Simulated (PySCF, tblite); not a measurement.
# C₃H₁₃AsSi₂: geometry, infrared bands and NMR shifts

Aim: predict the infrared bands and NMR shifts of C₃H₁₃AsSi₂ (`CC[SiH2]C[SiH2][AsH2]`).

Computed with tblite 0.8.0 and PySCF 2.14.0, with density-fitted response routines of our own, on a single molecule in the gas phase. Atoms are numbered from 0 throughout.

### Step 1. The starting structure

19 atoms, charge 0, multiplicity 1; geometry from: force field or distance geometry start.

Bonds of the start (Å): C0–C1 1.52, C1–Si2 1.87, Si2–C3 1.86, C3–Si4 1.86, Si4–As5 2.33, C0–H6 1.11, C0–H7 1.12, C0–H8 1.11, C1–H9 1.10, C1–H10 1.12, Si2–H11 1.46, Si2–H12 1.48, C3–H13 1.11, C3–H14 1.11, Si4–H15 1.46, Si4–H16 1.46, As5–H17 1.56, As5–H18 1.56.

### Step 2. Relaxing the molecule with GFN2-xTB

Job settings and geometry (Å):

```
{"job": {"kind": "relax", "xc": "GFN2-xTB", "basis": "xTB"}, "charge": 0, "multiplicity": 1}
C      2.525000     1.105600    -0.805100
C      1.538500     0.038200    -0.349400
Si     0.350200     0.720200     0.925600
C     -0.763500    -0.622400     1.584400
Si    -1.789700    -1.400000     0.237400
As    -3.174300     0.191700    -0.750400
H      3.217000     0.679700    -1.554000
H      1.972400     1.953300    -1.275200
H      3.112200     1.489500     0.055800
H      0.969900    -0.351400    -1.207300
H      2.103200    -0.807000     0.119300
H      1.097600     1.303500     2.039100
H     -0.479700     1.780300     0.314000
H     -1.435700    -0.201400     2.356700
H     -0.136400    -1.405500     2.062900
H     -0.913700    -1.986100    -0.779400
H     -2.621300    -2.459500     0.809900
H     -3.589900    -0.799500    -1.886100
H     -1.991400     0.779900    -1.587300
```

Launch:

```
$ OMP_NUM_THREADS=1 python probes_run.py task.json out
```

The driver reads the jobs from task.json and runs them one after another.

What it wrote:

```text
step      E/eV     max force
  0    -513.04810    1.200
  1    -513.13644    0.607
  2    -513.17973    0.460
  3    -513.19926    0.391
  4    -513.21207    0.361
  5    -513.22016    0.297
  6    -513.22665    0.182
  7    -513.23032    0.142
  8    -513.23296    0.143
  9    -513.23538    0.158
 10    -513.23785    0.131
 11    -513.23982    0.128
 12    -513.24131    0.103
 13    -513.24269    0.105
 14    -513.24425    0.091
 15    -513.24582    0.112
 16    -513.24712    0.090
 17    -513.24809    0.081
 18    -513.24884    0.071
 19    -513.24942    0.058
 20    -513.24990    0.053
 21    -513.25039    0.059
 22    -513.25103    0.082
 23    -513.25179    0.073
 24    -513.25247    0.065
 25    -513.25290    0.049
 26    -513.25316    0.037
 27    -513.25334    0.043
 28    -513.25349    0.037
 29    -513.25361    0.027
 30    -513.25376    0.034
 31    -513.25397    0.039
 32    -513.25421    0.038
 33    -513.25445    0.045
 34    -513.25466    0.043
 35    -513.25486    0.038
 36    -513.25507    0.036
 37    -513.25527    0.038
 38    -513.25544    0.038
 39    -513.25562    0.040
 40    -513.25584    0.049
 41    -513.25613    0.048
 42    -513.25648    0.054
 43    -513.25686    0.051
 44    -513.25725    0.056
 45    -513.25763    0.047
 46    -513.25796    0.045
 47    -513.25821    0.033
 48    -513.25840    0.031
 49    -513.25857    0.032
 50    -513.25875    0.029
 51    -513.25898    0.036
 52    -513.25923    0.038
 53    -513.25945    0.032
 54    -513.25962    0.025
 55    -513.25975    0.027
 56    -513.25989    0.030
 57    -513.26012    0.036
 58    -513.26043    0.039
 59    -513.26069    0.029
 60    -513.26086    0.023
 61    -513.26096    0.019
 62    -513.26100    0.016
 63    -513.26106    0.021
 64    -513.26113    0.029
 65    -513.26125    0.035
 66    -513.26136    0.033
 67    -513.26147    0.024
 68    -513.26156    0.021
 69    -513.26166    0.025
 70    -513.26179    0.034
 71    -513.26196    0.036
 72    -513.26215    0.033
 73    -513.26236    0.030
 74    -513.26254    0.033
 75    -513.26269    0.035
 76    -513.26280    0.023
 77    -513.26289    0.017
 78    -513.26296    0.020
 79    -513.26301    0.019
 80    -513.26306    0.019
 81    -513.26311    0.012
 82    -513.26315    0.014
 83    -513.26319    0.015
 84    -513.26321    0.009
```

Step by step: (not every step is listed)

```csv
step,energy from step 0 (eV),largest force (eV/Å)
0,0.0000,1.2002
1,-0.0883,0.6070
2,-0.1316,0.4597
3,-0.1512,0.3907
4,-0.1640,0.3606
5,-0.1721,0.2968
6,-0.1785,0.1821
7,-0.1822,0.1424
8,-0.1849,0.1428
15,-0.1977,0.1116
22,-0.2029,0.0816
29,-0.2055,0.0269
36,-0.2070,0.0356
43,-0.2088,0.0512
50,-0.2106,0.0295
57,-0.2120,0.0358
64,-0.2130,0.0290
71,-0.2139,0.0362
78,-0.2149,0.0200
79,-0.2149,0.0193
80,-0.2150,0.0191
81,-0.2150,0.0115
82,-0.2151,0.0145
83,-0.2151,0.0150
84,-0.2151,0.0093
```

Close pairs (by a distance rule), those that changed most:

```csv
bond,before (Å),after (Å),change (Å)
As5–H18,1.564,1.500,-0.064
As5–H17,1.564,1.502,-0.061
C3–Si4,1.863,1.906,+0.043
Si2–C3,1.865,1.898,+0.034
C1–Si2,1.872,1.902,+0.031
C0–H7,1.116,1.088,-0.028
C1–H10,1.119,1.092,-0.028
C3–H14,1.112,1.088,-0.023
```

The end geometry stands in the next job.

### Step 3. Vibrational analysis with GFN2-xTB

Job settings and geometry (Å):

```
{"job": {"kind": "ir", "xc": "GFN2-xTB", "basis": "xTB"}, "charge": 0, "multiplicity": 1}
C      2.534683     1.171418    -0.820328
C      1.547525     0.107885    -0.355910
Si     0.386319     0.739138     1.012512
C     -0.765820    -0.655877     1.587284
Si    -1.846730    -1.428576     0.220220
As    -2.976897     0.280525    -0.880862
H      3.187870     0.786464    -1.602204
H      2.007243     2.037097    -1.214630
H      3.155721     1.505725     0.007745
H      0.958004    -0.225356    -1.213051
H      2.102876    -0.764778    -0.007077
H      1.183765     1.233355     2.146694
H     -0.428522     1.852492     0.481604
H     -1.427533    -0.246618     2.351125
H     -0.189204    -1.439326     2.075231
H     -0.991478    -2.265822    -0.641126
H     -2.799751    -2.363009     0.852937
H     -3.722081    -0.698279    -1.742931
H     -1.925793     0.382791    -1.946251
```

What it wrote:

```text
mode    cm-1     km/mol
  1      18.3      0.03
  2      50.1      0.06
  3      75.1      0.21
  4      85.5      0.02
  5     109.4      0.28
  6     149.6      1.97
  7     199.6      0.70
  8     222.3      0.37
  9     289.7      1.62
 10     364.7      4.75
 11     395.5     37.46
 12     451.6     48.37
 13     545.5      4.30
 14     562.0      0.44
 15     606.1     86.07
 16     633.9     17.95
 17     643.0     76.34
 18     665.6      6.35
 19     696.3     56.81
 20     727.0    135.92
 21     742.6    307.36
 22     759.9    318.26
 23     789.7    212.21
 24     813.4    305.82
 25     821.9     94.14
 26     978.1     16.66
 27    1012.8    143.24
 28    1015.6     36.36
 29    1021.8      2.41
 30    1079.4      9.81
 31    1129.2     75.35
 32    1242.1      4.28
 33    1291.1      7.48
 34    1420.5      0.27
 35    1458.2      0.45
 36    1483.0      1.77
 37    1513.0      1.16
 38    1513.9      2.95
 39    1909.9    823.69
 40    1919.6    504.37
 41    2122.8    308.69
 42    2130.0    497.13
 43    2152.7    268.92
 44    2189.9    355.09
 45    2956.2     56.64
 46    2970.3     36.99
 47    2975.4     33.68
 48    2993.6     28.05
 49    3010.5     51.22
 50    3027.6     54.44
 51    3035.2     29.56
```

Which atoms move in the most intense modes:

```csv
cm⁻¹,km/mol,atoms
743,307.4,"H10 17 %, H9 14 %, C1 11 %"
760,318.3,"C3 18 %, Si2 17 %, H11 16 %, H12 14 %"
813,305.8,"H15 37 %, H16 35 %"
1910,823.7,H17 93 %
1920,504.4,H18 93 %
2123,308.7,H12 95 %
2130,497.1,"H16 85 %, H15 10 %"
2190,355.1,H11 96 %
```

### Step 4. NMR shieldings: PBE0/pcSseg-1

Same as in step 3 but for these lines:

```diff
@@ -1,2 +1,2 @@
-{"job": {"kind": "ir", "xc": "GFN2-xTB", "basis": "xTB"}, "charge": 0, "multiplicity": 1}
+{"job": {"kind": "nmr", "xc": "PBE0", "basis": "pcSseg-1"}, "charge": 0, "multiplicity": 1}
 C      2.534683     1.171418    -0.820328
```

Level: GIAO PBE0/pcSseg-1 NMR shielding, non-relativistic, gas phase.

What it wrote:

```text
coarse grid: 67832 points
cycle   1  E = -2936.0140907675  dE = -7.142e-01  |g| = 7.891e-01  |ddm| = 3.834e+00
cycle   2  E = -2935.9991111726  dE =  1.498e-02  |g| = 6.681e-01  |ddm| = 8.376e-01
cycle   3  E = -2936.0731917004  dE = -7.408e-02  |g| = 1.235e-01  |ddm| = 5.887e-01
cycle   4  E = -2936.0770613089  dE = -3.870e-03  |g| = 2.845e-02  |ddm| = 1.455e-01
cycle   5  E = -2936.0772319792  dE = -1.707e-04  |g| = 6.199e-03  |ddm| = 3.121e-02
cycle   6  E = -2936.0772416794  dE = -9.700e-06  |g| = 1.539e-03  |ddm| = 7.227e-03
final grid: 140392 points
cycle   7  E = -2936.0772514580  dE =  2.022e-07  |g| = 1.906e-03  |ddm| = 4.128e-03
cycle   8  E = -2936.0772507989  dE =  6.591e-07  |g| = 2.457e-03  |ddm| = 3.965e-03
cycle   9  E = -2936.0772524159  dE = -1.617e-06  |g| = 1.395e-04  |ddm| = 2.253e-03
cycle  10  E = -2936.0772524199  dE = -3.967e-09  |g| = 2.157e-05  |ddm| = 1.385e-04
cycle  11  E = -2936.0772524200  dE = -1.087e-10  |g| = 4.664e-06  |ddm| = 2.158e-05
converged SCF energy = -2936.0772524200

GIAO shielding tensors (ppm)
atom      isotropic    diamagn.    paramagn.     s11        s22        s33       span
  0 C      175.487     244.845     -69.358    168.397    169.017    189.047     20.650
  1 C      179.919     255.013     -75.094    170.780    179.319    189.658     18.878
  2 Si     386.991     882.111    -495.121    347.730    375.180    438.062     90.332
  3 C      194.270     257.888     -63.618    182.385    196.356    204.069     21.684
  4 Si     397.961     880.017    -482.056    358.120    389.477    446.286     88.166
  5 As    2021.644    2878.700    -857.056   1905.454   1976.191   2183.287    277.832
  6 H       30.237      27.770       2.466     24.930     27.540     38.241     13.312
  7 H       30.809      29.542       1.267     25.901     29.770     36.755     10.853
  8 H       30.745      28.481       2.265     25.914     28.836     37.486     11.572
  9 H       30.875      34.953      -4.078     25.193     30.897     36.535     11.342
 10 H       31.040      33.198      -2.158     25.501     30.787     36.833     11.332
 11 H       27.456      30.717      -3.262     23.403     25.924     33.040      9.638
 12 H       27.549      31.530      -3.981     23.837     28.439     30.371      6.533
 13 H       31.823      30.884       0.939     26.845     28.869     39.756     12.911
 14 H       31.633      32.070      -0.437     26.352     28.445     40.102     13.751
 15 H       26.961      30.106      -3.145     23.576     25.289     32.019      8.443
 16 H       27.039      28.759      -1.721     22.390     25.323     33.403     11.013
 17 H       30.036      28.816       1.220     22.612     23.700     43.796     21.184
 18 H       29.939      31.024      -1.085     21.715     26.045     42.058     20.343
```

Run time: 89 s. Hardware: 1 thread of Arm Neoverse N1, shared host; peak memory 1 GiB.

Shifts follow as δ = σ(reference) − σ, with reference shieldings (ppm) from runs at the same level and on the same kind of geometry: 1H TMS 31.72, 13C TMS 186.9, 29Si TMS 349.2, 75As AsH3 1989. The references are single molecules in the gas phase. Shifts against hydride references such as AlH4− lie on their own scale. Atoms listed in one row are averaged.

```csv
atoms,environment,σ (ppm),δ (ppm)
C0,methyl carbon,175.5,11.4
C1,sp3 CH2 bonded to Si,179.9,7.0
C3,sp3 CH2 bonded to 2 Si,194.3,-7.3
"H15, H16","hydrogen on a silicon bonded to C, As",27.00,4.72
"H11, H12",hydrogen on a silicon bonded to 2 C,27.50,4.21
"H17, H18",hydrogen on an arsenic bonded to Si,29.99,1.73
"H6, H7, H8",hydrogen on a methyl carbon,30.60,1.12
"H9, H10",hydrogen on an sp3 CH2 bonded to Si,30.96,0.76
"H13, H14",hydrogen on an sp3 CH2 bonded to 2 Si,31.73,-0.01
Si2,"silicon bonded to 2 C, 2 H",387.0,-37.8
Si4,"silicon bonded to C, As, 2 H",398.0,-48.8
As5,"arsenic bonded to Si, 2 H",2022,-33
```

The run also stored atomic charges by several schemes (e):

```csv
atoms,Mulliken,IAO,Hirshfeld,ESP fit
C0,-0.28,-0.41,-0.12,-0.40
C1,-0.58,-0.53,-0.16,0.12
Si2,0.63,0.75,0.33,0.44
C3,-0.84,-0.82,-0.25,-0.63
Si4,0.55,0.55,0.26,0.47
As5,-0.36,-0.05,0.04,-0.21
```

Mayer bond orders: C0–C1 1.06, C1–Si2 0.91, Si2–C3 0.91, C3–Si4 0.92, Si4–As5 0.94.

The fields below are evaluated on a grid from the run's orbitals.

Frontier orbitals at PBE0/pcSseg-1, with the share of their density that lies nearest to each atom:

```csv
orbital,energy (eV),lies on
HOMO,-7.53,"As5 59 %; Si4 12 %; H15, H17, H18 about 8 % each"
LUMO,0.19,"As5 28 %; H17, H18 about 15 % each; Si4 8 %"
```

ELF in a plane through or near 6 of the atoms.

Ten even steps from ' ' (0.00) to '@' (1.00):
```
                                                        
                                                        
                                                        
                            ::####::                    
                          ..%%@@@@**..                  
                          ..%%@@@@##..    ..--::        
                          ..**@@@@**::..::##@@%%..      
          ..      ..::::....::++**##++==@@@@@@@@##      
        --++==    ==**++--....--****....@@@@@@@@%%..    
        ::++++----++--++++..  ..--..##**--@@@@@@++      
        ..--++==**##::--**::    --..==--..****==        
        ++%%@@%%******@@@@%%..  ::======--..            
        %%@@@@@@**::==@@@@@@      ::----::              
        ##@@@@%%--    %%@@==          ....--==::        
        ..++**--      ..::      ....  ..--##%%++        
                                ....    ::++**--        
                                          ....          
                                                        
                                                        
                                                        
```
The map spans 12.3 Å across and 9.8 Å up, centred on the molecule. Atoms in the plane (x, y in Å): C1 (-1.5, -0.1), Si4 (2.3, 0.2), H6 (-3.4, -1.2), H9 (-0.9, -1.0), H14 (0.9, 2.2), H16 (3.6, 0.8).

log10 of the density (e/Å³) in the same plane.

Values, 10 rows by 14 columns:
```
-4.0 -4.0 -4.0 -4.0 -4.0 -4.0 -4.0 -4.0 -4.0 -4.0 -4.0 -4.0 -4.0 -4.0
-4.0 -4.0 -4.0 -4.0 -4.0 -3.8 -3.5 -2.9 -2.6 -3.1 -4.0 -4.0 -4.0 -4.0
-4.0 -4.0 -4.0 -4.0 -3.2 -2.7 -2.3 -1.2 -0.7 -1.7 -2.6 -3.0 -3.6 -4.0
-4.0 -4.0 -3.3 -2.8 -2.4 -1.8 -1.5 -0.6  0.0 -0.9 -1.3 -1.4 -2.4 -3.6
-4.0 -3.4 -1.9 -1.3 -1.1 -0.4 -0.7 -1.0 -0.5 -0.2 -0.1 -0.1 -1.8 -3.2
-4.0 -3.0 -1.4 -0.4 -0.1  0.9 -0.2 -1.4 -0.9  0.6 -0.5 -1.0 -2.3 -3.4
-4.0 -3.0 -1.2  0.2 -0.4 -0.6 -0.2 -1.6 -1.5 -0.9 -1.1 -1.7 -2.7 -3.9
-4.0 -3.7 -2.2 -1.5 -1.8 -2.1 -2.0 -2.4 -1.8 -1.6 -1.4 -1.5 -2.6 -3.9
-4.0 -4.0 -3.8 -3.3 -3.5 -3.9 -3.8 -3.2 -2.5 -2.4 -2.3 -2.4 -3.2 -4.0
-4.0 -4.0 -4.0 -4.0 -4.0 -4.0 -4.0 -4.0 -3.8 -3.7 -3.6 -3.8 -4.0 -4.0
```
The map spans 12.3 Å across and 9.8 Å up, centred on the molecule. Atoms in the plane (x, y in Å): C1 (-1.5, -0.1), Si4 (2.3, 0.2), H6 (-3.4, -1.2), H9 (-0.9, -1.0), H14 (0.9, 2.2), H16 (3.6, 0.8).

On the surface of density 0.002 e/bohr³ the electrostatic potential runs from -0.54 V near As5 to 0.79 V near H14.

### Step 5. Results

| quantity | value |
| --- | --- |
| strongest single infrared mode (GFN2-xTB) | 1910 cm⁻¹, 824 km/mol |
| zero-point energy (GFN2-xTB) | 87.2 kcal/mol |
| 13C shifts against TMS (PBE0/pcSseg-1) | 11.4, 7.0, -7.3 ppm |
| 1H shifts against TMS (PBE0/pcSseg-1, means over atoms taken as alike) | 4.72, 4.21, 1.73, 1.12, 0.76, -0.01 ppm |
| 29Si shifts against TMS (PBE0/pcSseg-1) | -37.8, -48.8 ppm |
| 75As shifts against AsH3 (PBE0/pcSseg-1) | -33 ppm |
| surface potential, least and greatest | -0.54 V and 0.79 V |

In words: Over 84 steps the energy fell by 0.215 eV; of the close pairs, As5–H18 changed most, 1.564 to 1.500 Å. All 51 modes are real, so the xTB geometry is a minimum. The strongest single mode, at 1910 cm⁻¹, moves mainly H17. Unscaled tight-binding wavenumbers are off by several per cent, some by more. Its intensities can rank the bands wrongly. At PBE0/pcSseg-1: The largest span, 278 ppm, is at As5, where the paramagnetic term is -857 ppm. Spin-orbit coupling is left out, which matters for shieldings and couplings at and beside the heavy atoms.
